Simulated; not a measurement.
WAu:

```
W Au
1.0
     0.00000    2.74798    2.74798
     2.74798    0.00000    2.74798
     2.74798    2.74798    0.00000
W Au
1 1
Direct
  0.00000 0.00000 0.00000
  0.75000 0.75000 0.75000
```

The cell was built by a generator and needn't be a form met in nature.

| Item | Value |
| --- | --- |
| Program | unnamed code |
| Task | relaxation of cell and atoms |
| Functional | BLYP |
| Potentials or basis | built-in PAW |
| Cutoff | 420 eV (not typed: the program's choice for these potentials) |
| k mesh | 8 × 8 × 8 |
| Occupations | fermi-dirac, width 0.05 eV |
| Spin | no spin polarisation |

At the start: volume 20.75 Å³/atom.

Task: Where does the relaxation end?

Result: It ends after 8 steps and the volume is 25.83 Å³/atom (+24.5 %); space group F-43m (No. 216, to 0.05 Å).

The path:
```tsv
step	energy change (eV)	largest force (eV/Å)	volume (Å³)
1	0.0000	0.0000	41.50
2	-0.9316	0.0000	47.87
3	-1.0281	0.0000	50.37
4	-1.0383	0.0000	51.44
5	-1.0385	0.0000	51.60
6	-1.0428	0.0000	51.60
7	-1.0428	0.0000	51.65
8	-1.0428	0.0000	51.65
```

Final structure:
```yaml
crystal:
  lattice:
    - [0.00000, 2.95592, 2.95592]
    - [2.95592, 0.00000, 2.95592]
    - [2.95592, 2.95592, 0.00000]
  atoms:
    - { symbol: W, position: [0.00000, 0.00000, 0.00000] }
    - { symbol: Au, position: [0.75000, 0.75000, 0.75000] }
```

Caveat: the volume moved by over 15 %; the plane-wave basis is chosen anew once the cell has moved, so the energies of steps on either side of that aren't comparable; the PAW data sets come from PBE, with cores solved anew for the run's functional, which leaves a small shift of forces and pressure.

Timing: the BLYP cell relaxation behind this (2 atoms in its input) took 11 s (wall time) on 2 threads of Arm Neoverse V2, with a peak memory of 0.35 GiB. Launch command: `dft run input.yaml --threads 2 --pin off --max-ram 5632MiB --backend cpu --events-out ev --progress --plain --runs-dir out`. The host was shared with other jobs. The program was a development build.
